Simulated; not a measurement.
# RuS2: one candidate structure

Where does RuS2 go from the start given, CaC2 type (I4/mmm, No. 139)?

Method: DFT PBE, scalar-relativistic, plane waves, PAW.

## Step 1: Starting point

It takes space group I4/mmm (No. 139, tetragonal). The conventional cell has a = 3.824 Å, b = 3.824 Å, c = 6.271 Å, α = 90.00°, β = 90.00°, γ = 90.00°. Ru (site symmetry 4/mmm) has 10 S at 2.55 to 2.77 Å as nearest neighbours. S (site symmetry 4mm) is surrounded by 1 S at 1.17 Å.

Coordinates:

```cif
data_structure
_symmetry_space_group_name_H-M 'I4/mmm'
_symmetry_Int_Tables_number 139
_cell_length_a 3.8237
_cell_length_b 3.8237
_cell_length_c 6.2713
_cell_angle_alpha 90.000
_cell_angle_beta 90.000
_cell_angle_gamma 90.000
_cell_volume 91.69
loop_
_atom_site_label
_atom_site_type_symbol
_atom_site_symmetry_multiplicity
_atom_site_Wyckoff_symbol
_atom_site_fract_x
_atom_site_fract_y
_atom_site_fract_z
_atom_site_occupancy
Ru1 Ru 2 a 0.00000 0.00000 0.00000 1
S1 S 4 e 0.50000 0.50000 0.09300 1
```

## Step 2: Probe: one point at the start

input.yaml reads:

```yaml
crystal:
  lattice:
    - [-1.911856695, 1.911856695, 3.1356415717]
    - [1.911856695, -1.911856695, 3.1356415717]
    - [1.911856695, 1.911856695, -3.1356415717]
  atoms:
    - { symbol: Ru, position: [0.0, 0.0, 0.0], spin: 1.0 }
    - { symbol: S, position: [0.593, 0.593, 0.0] }
    - { symbol: S, position: [0.407, 0.407, 0.0] }
basis:
  ecutwfc: 420
kpoints:
  mp_grid: { grid: [6, 6, 6] }
hamiltonian:
  xc: pbe
scf:
  occupations: { method: gaussian, width: 0.1 }
  lower_state_search: "off"
output:
  forces: true
  stress: true
  eigenvalues: true
  populations: true
magnetization:
  spin_polarized: true
```

Run with:

```
$ dft run input.yaml --threads 1 --pin off --max-ram 2560MiB --backend cpu --events-out ev --progress --plain --runs-dir out
```

What it wrote (excerpt; [...] marks lines left out):

```text
[...]
SCF converged after 21 iterations
Magnetization: -0.0001 μB (14.0000 up, 14.0000 down)
Absolute magnetization: 0.0001 μB (∫|ρ↑−ρ↓|, with the PAW one-centre terms)
Spin contamination: 0.0000 ħ² per cell (⟨S²⟩ above its minimum at these occupations)
Per-site moments (μB) at R_I (Å): [(-4.4251972087627834e-5, 1.0528700487375673), (-6.931794863633291e-7, 0.4811641991773649), (-6.931794863675327e-7, 0.4811641991773649)]
Free energy (F): -7644.424405 eV
[...]
E sigma→0 (E₀):  -7644.416061 eV
Entropy (-TS):   -0.016689 eV (-5.563 meV/atom)
Fermi energy:    14.134675 eV
[...]
--- Forces (eV/Å), atoms counted from 1 ---
  atom   1  Ru    -0.00000000     0.00000000     0.00000000
[...]
  atom   3  S     -0.00000000     0.00000000  -164.32138081
[...]
--- Stress (GPa, compression-positive) ---
       -0.308919       0.000000       0.000000
        0.000000      -0.308919      -0.000000
       -0.000000      -0.000000     648.690785
  P = ⅓ Tr σ = 216.0243 GPa (2160.243 kbar)
--- Band table (eV; the first three rows and the last of 60) ---
  k-point 0 ↑: bands = ["-57.7108", "-28.0656", "-27.6800", "-27.6800", "-9.4944", "3.4473", "3.4473", "4.3954", "4.8922", "10.5000", "10.5000", "11.5805", "11.7294", "11.8956", "16.5962", "16.5962", "18.8482", "19.1612", "20.0878"]
[...]
--- Löwdin populations: 3 sites ---
  site symbol       q [e]    m [muB]
     0     Ru     16.4254    -0.0000
     1      S      5.3219    -0.0000
     2      S      5.3219    -0.0000
  spilling = 0.033239 (of n_electrons = 28.000000)
```

Run time: 9.2 s. Hardware: 1 thread of Arm Neoverse V1, shared host; peak memory 0.32 GiB.

Per atom:

```csv
atom,Löwdin electrons
Ru1,16.43
S2,5.32
S3,5.32
```

The Löwdin counts miss 0.93 of the 28 electrons, which the atomic orbitals do not span, so they are no charges.

From the probe: pressure 216.0 GPa, largest force 164.32 eV/Å, gap on this mesh none (metal). Stress or forces are large, so a loose relaxation on a coarse mesh comes first.

(Part 1 of 3 ends here.)
